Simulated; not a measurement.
# 64-atom supercell of zincblende BeTe

Aim: the perfect cell at several levels of theory (PBEsol, HSE06 and r²SCAN), as the reference that defects and stacks are counted from.

Program: an electronic-structure code, PAW, plane waves. These are calculated values, not measurements.

## 1. The system as built

64 atoms (32 Be, 32 Te); a = 11.209 Å, b = 11.209 Å, c = 11.209 Å, α = 90.00°, β = 90.00°, γ = 90.00°.

Steps to follow: (2) PBEsol single point at the single k point (¼, ¼, ¼), on 1 × NVIDIA GB300 Max-Q with 8 threads of Arm Neoverse-V2; (3) HSE06 single point at the single k point (¼, ¼, ¼), on 1 × NVIDIA GB300 Max-Q with 8 threads of Arm Neoverse-V2; (4) r²SCAN single point at the single k point (¼, ¼, ¼), on 1 × NVIDIA GB300 Max-Q with 8 threads of Arm Neoverse-V2.

## 2. PBEsol on the given atoms

in.yaml reads:

```yaml
crystal:
  lattice:
    - [11.209443, 0.000000, 0.000000]
    - [0.000000, 11.209443, 0.000000]
    - [0.000000, 0.000000, 11.209443]
  atoms:
    - { symbol: Be, position: [0.000000, 0.000000, 0.000000] }
    - { symbol: Be, position: [0.000000, 0.000000, 0.500000] }
    - { symbol: Be, position: [0.000000, 0.500000, 0.000000] }
    - { symbol: Be, position: [0.000000, 0.500000, 0.500000] }
    - { symbol: Be, position: [0.500000, 0.000000, 0.000000] }
    - { symbol: Be, position: [0.500000, 0.000000, 0.500000] }
    - { symbol: Be, position: [0.500000, 0.500000, 0.000000] }
    - { symbol: Be, position: [0.500000, 0.500000, 0.500000] }
    - { symbol: Be, position: [0.250000, 0.250000, 0.000000] }
    - { symbol: Be, position: [0.250000, 0.250000, 0.500000] }
    - { symbol: Be, position: [0.250000, 0.750000, 0.000000] }
    - { symbol: Be, position: [0.250000, 0.750000, 0.500000] }
    - { symbol: Be, position: [0.750000, 0.250000, 0.000000] }
    - { symbol: Be, position: [0.750000, 0.250000, 0.500000] }
    - { symbol: Be, position: [0.750000, 0.750000, 0.000000] }
    - { symbol: Be, position: [0.750000, 0.750000, 0.500000] }
    - { symbol: Be, position: [0.250000, 0.000000, 0.250000] }
    - { symbol: Be, position: [0.250000, 0.000000, 0.750000] }
    - { symbol: Be, position: [0.250000, 0.500000, 0.250000] }
    - { symbol: Be, position: [0.250000, 0.500000, 0.750000] }
    - { symbol: Be, position: [0.750000, 0.000000, 0.250000] }
    - { symbol: Be, position: [0.750000, 0.000000, 0.750000] }
    - { symbol: Be, position: [0.750000, 0.500000, 0.250000] }
    - { symbol: Be, position: [0.750000, 0.500000, 0.750000] }
    - { symbol: Be, position: [0.000000, 0.250000, 0.250000] }
    - { symbol: Be, position: [0.000000, 0.250000, 0.750000] }
    - { symbol: Be, position: [0.000000, 0.750000, 0.250000] }
    - { symbol: Be, position: [0.000000, 0.750000, 0.750000] }
    - { symbol: Be, position: [0.500000, 0.250000, 0.250000] }
    - { symbol: Be, position: [0.500000, 0.250000, 0.750000] }
    - { symbol: Be, position: [0.500000, 0.750000, 0.250000] }
    - { symbol: Be, position: [0.500000, 0.750000, 0.750000] }
    - { symbol: Te, position: [0.125000, 0.125000, 0.125000] }
    - { symbol: Te, position: [0.125000, 0.125000, 0.625000] }
    - { symbol: Te, position: [0.125000, 0.625000, 0.125000] }
    - { symbol: Te, position: [0.125000, 0.625000, 0.625000] }
    - { symbol: Te, position: [0.625000, 0.125000, 0.125000] }
    - { symbol: Te, position: [0.625000, 0.125000, 0.625000] }
    - { symbol: Te, position: [0.625000, 0.625000, 0.125000] }
    - { symbol: Te, position: [0.625000, 0.625000, 0.625000] }
    - { symbol: Te, position: [0.375000, 0.375000, 0.125000] }
    - { symbol: Te, position: [0.375000, 0.375000, 0.625000] }
    - { symbol: Te, position: [0.375000, 0.875000, 0.125000] }
    - { symbol: Te, position: [0.375000, 0.875000, 0.625000] }
    - { symbol: Te, position: [0.875000, 0.375000, 0.125000] }
    - { symbol: Te, position: [0.875000, 0.375000, 0.625000] }
    - { symbol: Te, position: [0.875000, 0.875000, 0.125000] }
    - { symbol: Te, position: [0.875000, 0.875000, 0.625000] }
    - { symbol: Te, position: [0.375000, 0.125000, 0.375000] }
    - { symbol: Te, position: [0.375000, 0.125000, 0.875000] }
    - { symbol: Te, position: [0.375000, 0.625000, 0.375000] }
    - { symbol: Te, position: [0.375000, 0.625000, 0.875000] }
    - { symbol: Te, position: [0.875000, 0.125000, 0.375000] }
    - { symbol: Te, position: [0.875000, 0.125000, 0.875000] }
    - { symbol: Te, position: [0.875000, 0.625000, 0.375000] }
    - { symbol: Te, position: [0.875000, 0.625000, 0.875000] }
    - { symbol: Te, position: [0.125000, 0.375000, 0.375000] }
    - { symbol: Te, position: [0.125000, 0.375000, 0.875000] }
    - { symbol: Te, position: [0.125000, 0.875000, 0.375000] }
    - { symbol: Te, position: [0.125000, 0.875000, 0.875000] }
    - { symbol: Te, position: [0.625000, 0.375000, 0.375000] }
    - { symbol: Te, position: [0.625000, 0.375000, 0.875000] }
    - { symbol: Te, position: [0.625000, 0.875000, 0.375000] }
    - { symbol: Te, position: [0.625000, 0.875000, 0.875000] }
  symmetry: { detect: false }
kpoints:
  mp_grid: { grid: [1, 1, 1], shift: [0.25, 0.25, 0.25] }
hamiltonian:
  xc: pbesol
scf:
  occupations: { method: fermi_dirac, width: 0.01 }
output:
  forces: true
  eigenvalues: true
  stress: true
  populations: true
  eigenstates: { kpoints: [[0.25, 0.25, 0.25]], e_range: [-6.0, 6.0], localisation: true }
```

Command:

```
> dft run in.yaml --threads 8 --pin off --max-ram 118750MiB --runs-dir r --events-out ev --progress --plain --backend cuda --devices 0,
```

What it wrote:

```text
Pseudopotentials: kind: paw
Functional definition: PBEsol
  exchange = pbesol_x
  correlation = pbesol_c
Crystal: 64 atoms, lattice volume = 1408.485 Å³
Basis set: ecut = 420 eV, 27609 PW (Γ), exchange–correlation on 150×150×150 points (8 copies of the dense FFT grid, shifted against one another)
Bands: 352, of which v1, the nominal top of the filled ones, is band 288 counted from 1 (287 counted from 0)
Symmetry: 1 space group operations
k-points: 1
Non-local potential: Be, projectors of the file, l = 0: 2, l = 1: 2, l = 2: 1
Non-local potential: Te, projectors of the file, l = 0: 2, l = 1: 2, l = 2: 2, l = 3: 2
PAW form: soft (Blöchl's): semilocal exchange-correlation on the pseudo side does not see the compensation charge
PAW frozen core: Be, regenerated for the run's functional, and the local potential with it (the file was generated under x = pbe(κ = 0.804, μ = 0.2195149727645171), c = pbe(β = 0.06672455060314922))
PAW frozen core: Te, regenerated for the run's functional, and the local potential with it (the file was generated under x = pbe(κ = 0.804, μ = 0.2195149727645171), c = pbe(β = 0.06672455060314922))
PAW one-centre angular grid: Be, 110 points (default); XC on 64 Gauss nodes
PAW one-centre angular grid: Te, 590 points (default); XC on 64 Gauss nodes
Initial density: superposition of atomic densities (neutral atoms: chi_scale 0, normalization atom), corrected by the library's trained network
Initial wavefunctions: pseudopotential atomic-orbital guess
Functional: x = pbesol(κ = 0.804, μ = 0.12345679012345678), c = pbesol(β = 0.046)
SCF iter   1: F=—  HF=-223762.170914 eV  |F-HF|=—  |Δ(HF+E_count)|=         —  Δρ=2.59e-3  dr2=1.31e-1  ethr=1.77e-3  ⟨swp⟩=11.0  Hψ=1906  notcnv=0  defer=5
preconditioner: auto → Resta (q_TF=auto, 2.351 Å⁻¹)  ε∞=4.1  [insulator: Δε(μ)=2.499 eV  Ē_g=8.938 eV  σ=0.010 eV  W_gap=1.00  n_scr=304 (ndim 8)  ℏωp=15.8 eV  f_vac=0.009  D(μ)=0.00/eV (n_scr^D=0)  ε∞_Penn≈4.1]
SCF iter   2: F=—  HF=-223762.101334 eV  |F-HF|=—  |Δ(HF+E_count)|=   6.96e-2  Δρ=1.49e-3  dr2=3.50e-2  ethr=2.27e-5  ⟨swp⟩=3.0  Hψ=772  notcnv=0  defer=58
SCF iter   3: F=—  HF=-223762.097332 eV  |F-HF|=—  |Δ(HF+E_count)|=   4.00e-3  Δρ=5.51e-4  dr2=4.27e-3  ethr=6.08e-6  ⟨swp⟩=2.0  Hψ=588  notcnv=0  defer=58
SCF iter   4: F=—  HF=-223762.096966 eV  |F-HF|=—  |Δ(HF+E_count)|=   3.66e-4  Δρ=2.56e-4  dr2=8.77e-4  ethr=7.41e-7  ⟨swp⟩=2.0  Hψ=582  notcnv=0  defer=58
SCF iter   5: F=—  HF=-223762.092029 eV  |F-HF|=—  |Δ(HF+E_count)|=   4.94e-3  Δρ=1.76e-4  dr2=3.69e-4  ethr=1.52e-7  ⟨swp⟩=2.0  Hψ=582  notcnv=0  defer=58
SCF iter   6: F=—  HF=-223762.091751 eV  |F-HF|=—  |Δ(HF+E_count)|=   2.78e-4  Δρ=7.70e-5  dr2=6.68e-5  ethr=6.40e-8  ⟨swp⟩=2.0  Hψ=582  notcnv=0  defer=58
SCF iter   7: F=—  HF=-223762.094060 eV  |F-HF|=—  |Δ(HF+E_count)|=   2.31e-3  Δρ=1.75e-5  dr2=3.40e-6  ethr=1.16e-8  ⟨swp⟩=2.0  Hψ=582  notcnv=0  defer=58
SCF iter   8: F=—  HF=-223762.094057 eV  |F-HF|=—  |Δ(HF+E_count)|=   2.78e-6  Δρ=3.21e-6  dr2=1.29e-7  ethr=5.91e-10  ⟨swp⟩=2.0  Hψ=582  notcnv=0  defer=58
SCF iter   9: F=-223762.094057 eV  HF=-223762.094057 eV  |F-HF|=1.67e-8  |Δ(HF+E_count)|=   8.89e-8  Δρ=1.05e-6  dr2=1.33e-8  ethr=1.74e-11  ⟨swp⟩=13.0  Hψ=1762  notcnv=0
SCF 1 converged in 9 iterations: F = -223762.094057 eV  dr2 = 1.33e-8
NSCF: frozen V_eff on 1 k-points
SCF converged after 9 iterations
Free energy (F): -223762.094057 eV
Harris-Foulkes:  -223762.094057 eV  (|F-HF|=1.67e-8)
Internal energy: -223762.094057 eV  (E = F + TS)
E sigma→0 (E₀):  -223762.094057 eV
Fermi energy:    8.508636 eV
--- Per-component energies (eV) ---
  E_band       = -8530.682368
  E_kinetic    = 6416.170349
  E_local      = -43503.976729  (includes V_loc(G=0)·N_el)
  E_nonlocal   = -9686.810910
  E_hartree    = 27243.841324
  E_xc         = -4561.264977
  E_vxc        = -3984.375950  (∫ρ·V_xc dr)
  E_paw        = -148570.162679  (= ΣΔE_a)
  E_vpaw       = -12259.394736  (= ΣTr[D̂ρ^β])
  E_aug_tail   = -0.006377  (compensation charges beyond the density's cutoff)
  E_ewald      = -51112.183148
  E_core_change = 12.299089  (= ΣΔE_core)
  E_smearing   = -0.000000  (= −TS)
  E_closure    = 0.000000  (closes the sum)
  Σ components = -223762.094057   (vs F -223762.094057, Δ=0.00e0)
--- Forces (eV/Å), atoms counted from 1 ---
  atom   1  Be    -0.02091771    -0.02091817    -0.02091809
  atom   2  Be    -0.02091796    -0.02091797    -0.02091790
  atom   3  Be    -0.02091803    -0.02091785    -0.02091818
  atom   4  Be    -0.02091792    -0.02091801    -0.02091805
  atom   5  Be    -0.02091874    -0.02091836    -0.02091809
  atom   6  Be    -0.02091860    -0.02091804    -0.02091811
  atom   7  Be    -0.02091863    -0.02091806    -0.02091823
  atom   8  Be    -0.02091882    -0.02091795    -0.02091815
  atom   9  Be    -0.02091819    -0.02091760    -0.02091828
  atom  10  Be    -0.02091806    -0.02091719    -0.02091805
  atom  11  Be    -0.02091808    -0.02091854    -0.02091835
  atom  12  Be    -0.02091824    -0.02091877    -0.02091796
  atom  13  Be    -0.02091855    -0.02091760    -0.02091802
  atom  14  Be    -0.02091855    -0.02091764    -0.02091800
  atom  15  Be    -0.02091841    -0.02091896    -0.02091806
  atom  16  Be    -0.02091836    -0.02091902    -0.02091807
  atom  17  Be    -0.02091813    -0.02091808    -0.02091865
  atom  18  Be    -0.02091812    -0.02091807    -0.02091772
  atom  19  Be    -0.02091830    -0.02091793    -0.02091893
  atom  20  Be    -0.02091817    -0.02091778    -0.02091782
  atom  21  Be    -0.02091840    -0.02091807    -0.02091829
  atom  22  Be    -0.02091831    -0.02091821    -0.02091755
  atom  23  Be    -0.02091841    -0.02091840    -0.02091885
  atom  24  Be    -0.02091869    -0.02091827    -0.02091730
  atom  25  Be    -0.02091771    -0.02091704    -0.02091849
  atom  26  Be    -0.02091791    -0.02091720    -0.02091732
  atom  27  Be    -0.02091800    -0.02091886    -0.02091887
  atom  28  Be    -0.02091795    -0.02091879    -0.02091740
  atom  29  Be    -0.02091862    -0.02091733    -0.02091854
  atom  30  Be    -0.02091883    -0.02091731    -0.02091760
  atom  31  Be    -0.02091890    -0.02091882    -0.02091873
  atom  32  Be    -0.02091886    -0.02091886    -0.02091743
  atom  33  Te     0.02091804     0.02091795     0.02091712
  atom  34  Te     0.02091844     0.02091830     0.02091785
  atom  35  Te     0.02091799     0.02091675     0.02091729
  atom  36  Te     0.02091764     0.02091699     0.02091770
  atom  37  Te     0.02091692     0.02091826     0.02091682
  atom  38  Te     0.02091691     0.02091813     0.02091802
  atom  39  Te     0.02091661     0.02091681     0.02091712
  atom  40  Te     0.02091697     0.02091698     0.02091791
  atom  41  Te     0.02091728     0.02091815     0.02091679
  atom  42  Te     0.02091721     0.02091817     0.02091780
  atom  43  Te     0.02091732     0.02091697     0.02091720
  atom  44  Te     0.02091729     0.02091720     0.02091798
  atom  45  Te     0.02091752     0.02091800     0.02091732
  atom  46  Te     0.02091762     0.02091827     0.02091772
  atom  47  Te     0.02091764     0.02091705     0.02091704
  atom  48  Te     0.02091750     0.02091647     0.02091810
  atom  49  Te     0.02091713     0.02091824     0.02091715
  atom  50  Te     0.02091711     0.02091827     0.02091789
  atom  51  Te     0.02091735     0.02091700     0.02091707
  atom  52  Te     0.02091750     0.02091686     0.02091783
  atom  53  Te     0.02091747     0.02091823     0.02091728
  atom  54  Te     0.02091749     0.02091794     0.02091815
  atom  55  Te     0.02091754     0.02091692     0.02091751
  atom  56  Te     0.02091771     0.02091714     0.02091754
  atom  57  Te     0.02091799     0.02091805     0.02091751
  atom  58  Te     0.02091838     0.02091804     0.02091797
  atom  59  Te     0.02091802     0.02091693     0.02091694
  atom  60  Te     0.02091777     0.02091711     0.02091771
  atom  61  Te     0.02091695     0.02091819     0.02091726
  atom  62  Te     0.02091675     0.02091799     0.02091804
  atom  63  Te     0.02091687     0.02091677     0.02091719
  atom  64  Te     0.02091679     0.02091699     0.02091768
  max |Σ_I F_I| component: 2.84e-5 eV/Å
--- Stress (GPa, compression-positive) ---
       -0.001938      -0.537586      -0.537586
       -0.537586      -0.001937      -0.537586
       -0.537586      -0.537586      -0.001937
  P = ⅓ Tr σ = -0.0019 GPa (-0.019 kbar)
--- Band table (eV) ---
[... 1 line left out ...]
--- Löwdin populations: 64 sites ---
  site symbol       q [e]
     0     Be      0.6931
     1     Be      0.6931
     2     Be      0.6931
     3     Be      0.6931
     4     Be      0.6931
     5     Be      0.6931
     6     Be      0.6931
     7     Be      0.6931
     8     Be      0.6931
     9     Be      0.6931
    10     Be      0.6931
    11     Be      0.6931
    12     Be      0.6931
    13     Be      0.6931
    14     Be      0.6931
    15     Be      0.6931
    16     Be      0.6931
    17     Be      0.6931
    18     Be      0.6931
    19     Be      0.6931
    20     Be      0.6931
    21     Be      0.6931
    22     Be      0.6931
    23     Be      0.6931
    24     Be      0.6931
    25     Be      0.6931
    26     Be      0.6931
    27     Be      0.6931
    28     Be      0.6931
    29     Be      0.6931
    30     Be      0.6931
    31     Be      0.6931
    32     Te     16.9141
    33     Te     16.9141
    34     Te     16.9141
    35     Te     16.9141
    36     Te     16.9141
    37     Te     16.9141
    38     Te     16.9141
    39     Te     16.9141
    40     Te     16.9141
    41     Te     16.9141
    42     Te     16.9141
    43     Te     16.9141
    44     Te     16.9141
    45     Te     16.9141
    46     Te     16.9141
    47     Te     16.9141
    48     Te     16.9141
    49     Te     16.9141
    50     Te     16.9141
    51     Te     16.9141
    52     Te     16.9141
    53     Te     16.9141
    54     Te     16.9141
    55     Te     16.9141
    56     Te     16.9141
    57     Te     16.9141
    58     Te     16.9141
    59     Te     16.9141
    60     Te     16.9141
    61     Te     16.9141
    62     Te     16.9141
    63     Te     16.9141
  spilling = 0.021822 (of n_electrons = 576.000000)
```

Wall time 9.4 s (1 × NVIDIA GB300 Max-Q with 8 threads of Arm Neoverse-V2, shared host); peak host memory 2.7 GiB.

Spacing of the frontier levels at the single k point (¼, ¼, ¼): 2.49 eV (7.264 to 9.757 eV).

Frontier states and how far they spread:

| level (eV) | spin | filling | atoms sharing it | main element | its share | largest atom |
| --- | --- | --- | --- | --- | --- | --- |
| 0.00 | both | 2.00 | 55.7 | Te | 0.69 | – |
| 0.00 | both | 2.00 | 55.7 | Te | 0.69 | – |
| 2.49 | both | 0.00 | 59.4 | Be | 0.62 | – |
| 2.49 | both | 0.00 | 59.6 | Be | 0.62 | – |
| 2.49 | both | 0.00 | 59.8 | Be | 0.62 | – |
| 2.92 | both | 0.00 | 59.7 | Be | 0.63 | – |
| 2.92 | both | 0.00 | 59.7 | Be | 0.63 | – |
| 2.92 | both | 0.00 | 59.7 | Be | 0.63 | – |

## 3. HSE06 single point

in.yaml, as its differences from that of step 2:

```diff
@@ -74,3 +74,3 @@
 hamiltonian:
-  xc: pbesol
+  xc: hse06
 scf:
@@ -80,3 +80,2 @@
   eigenvalues: true
-  stress: true
   populations: true
```

Command:

```
> dft run in.yaml --threads 8 --pin off --max-ram 118750MiB --runs-dir r --events-out ev --progress --plain --backend cuda --devices 0,
```

Only the run's report was kept, not its log:

| item | value |
| --- | --- |
| plane waves | 27609 |
| k points | 1 |
| bands | 352 |
| electrons | 576 |
| SCF iterations | 16 |
| outer exchange loops | 2 |
| free energy (eV) | -226501.9492 |
| E at zero smearing (eV) | -226501.9492 |
| Fermi energy (eV) | 8.544 |
| largest force (eV/Å) | 0.034 on atom 45 |

It took 50 s on 1 × NVIDIA GB300 Max-Q with 8 threads of Arm Neoverse-V2, shared host; peak host memory 4.3 GiB.

Top filled level 6.890 eV, lowest empty level 10.202 eV: 3.31 eV apart at the single k point (¼, ¼, ¼).

Frontier states and how far they spread:

| level (eV) | spin | filling | atoms sharing it | main element | its share | largest atom |
| --- | --- | --- | --- | --- | --- | --- |
| 0.00 | both | 2.00 | 55.7 | Te | 0.69 | – |
| 0.00 | both | 2.00 | 55.7 | Te | 0.69 | – |
| 3.31 | both | 0.00 | 59.8 | Be | 0.62 | – |
| 3.31 | both | 0.00 | 59.8 | Be | 0.62 | – |
| 3.31 | both | 0.00 | 60.5 | Be | 0.62 | – |
| 3.75 | both | 0.00 | 60.2 | Be | 0.63 | – |
| 3.75 | both | 0.00 | 60.2 | Be | 0.63 | – |
| 3.75 | both | 0.00 | 60.2 | Be | 0.63 | – |

## 4. r²SCAN on the same atoms

in.yaml, as its differences from that of step 3:

```diff
@@ -74,3 +74,3 @@
 hamiltonian:
-  xc: hse06
+  xc: r2scan
 scf:
```

Command:

```
> dft run in.yaml --threads 8 --pin off --max-ram 118750MiB --runs-dir r --events-out ev --progress --plain --backend cuda --devices 0,
```

From the report of the run (the log itself wasn't saved):

| item | value |
| --- | --- |
| plane waves | 35729 |
| k points | 1 |
| bands | 352 |
| electrons | 576 |
| SCF iterations | 7 |
| free energy (eV) | -226850.6603 |
| E at zero smearing (eV) | -226850.6603 |
| Fermi energy (eV) | 8.674 |
| largest force (eV/Å) | 0.030 on atom 1 |

It took 14 s on 1 × NVIDIA GB300 Max-Q with 8 threads of Arm Neoverse-V2, shared host; peak host memory 4.9 GiB.

At the single k point (¼, ¼, ¼) the filled levels end at 7.198 eV and the empty ones begin at 10.155 eV, a spacing of 2.96 eV.

Frontier states and how far they spread:

| level (eV) | spin | filling | atoms sharing it | main element | its share | largest atom |
| --- | --- | --- | --- | --- | --- | --- |
| 0.00 | both | 2.00 | 55.2 | Te | 0.70 | – |
| 0.00 | both | 2.00 | 55.2 | Te | 0.70 | – |
| 2.96 | both | 0.00 | 60.3 | Be | 0.61 | – |
| 2.96 | both | 0.00 | 60.4 | Be | 0.61 | – |
| 2.96 | both | 0.00 | 60.9 | Be | 0.61 | – |
| 3.37 | both | 0.00 | 60.4 | Be | 0.62 | – |
| 3.37 | both | 0.00 | 60.4 | Be | 0.62 | – |
| 3.37 | both | 0.00 | 60.4 | Be | 0.62 | – |

## 5. Summary of results

```
 level         time  top filled to lowest empty (eV)  energy (eV/atom)  pressure (GPa)
PBEsol  9.4 s (GPU)                             2.49        -3496.2827            0.00
 HSE06   50 s (GPU)                             3.31        -3539.0930               -
r²SCAN   14 s (GPU)                             2.96        -3544.5416               -
```

**What this shows.** At the same k points, PBEsol gives a spacing 0.82 eV smaller and r²SCAN gives a spacing 0.35 eV smaller than the 3.31 eV of HSE06. The price of HSE06 is about 5.3 times the time of PBEsol here. No spin–orbit coupling is included; with elements this heavy it would shift the edges. With one k point the spacing samples only the states that fold onto it, so it can exceed the gap over the zone.
